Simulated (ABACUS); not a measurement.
The system is HfGe.

```
CELL_PARAMETERS angstrom
3.21967 0.00000 0.00000
0.00000 3.21967 0.00000
0.00000 0.00000 4.10843
ATOMIC_POSITIONS crystal
Hf 0.50000 0.50000 0.00000
Ge 0.00000 0.00000 0.00000
```

The cell was built by a generator and needn't be a form met in nature.

| Property | Result |
| --- | --- |
| Program | ABACUS 3.10.1 |
| Task | single point |
| Functional | PBE |
| Potentials or basis | PseudoDojo NC SR 0.4.1 PBE standard |
| Cutoff | 1075 eV |
| Density cutoff | 4299 eV |
| Basis | plane waves |
| k mesh | 8 × 8 × 7 |
| Occupations | fermi-dirac, width 0.05 eV |
| Spin | no spin polarisation |

On this cell: pressure 62.0 GPa; largest force under 0.003 eV/Å; band gap on the k mesh none (metal or under the smearing width).

The same run follows on a disturbed copy (atoms moved at random, drawn with an rms of 0.05 Å):

```
CELL_PARAMETERS angstrom
3.21967 0.00000 0.00000
0.00000 3.21967 0.00000
0.00000 0.00000 4.10843
ATOMIC_POSITIONS crystal
Hf 0.50233 0.50628 0.01556
Ge 0.01132 0.01158 0.00627
```

Q: What does the disturbed cell give?

A: The energy (extrapolated to zero smearing) moves by +7.5 meV/atom; pressure 62.0 GPa; largest force 1.422 eV/Å; band gap on the k mesh none (metal or under the smearing width).

Forces in eV/Å, atoms in the order of the input:
```
Hf   1.173  0.691  0.410
Ge  -1.173 -0.691 -0.410
```

Stress tensor (GPa, compression positive):
```
93.74  0.31  0.17
 0.31 93.89  0.10
 0.17  0.10 -1.49
```

Caveats: the pressure on the cell as given is tens of GPa (some runs); the cell as given lies far from equilibrium (some runs).

Timing: of two timed runs behind this (PBE single point; inputs of 2 atoms), the shorter took 15 s of wall time and the longer 46 s, on 4 MPI ranks of Intel Xeon 6975P-C (Granite Rapids). Launch command: `OMP_NUM_THREADS=1 mpirun -np 4 abacus > log`. The hosts were shared with other jobs.
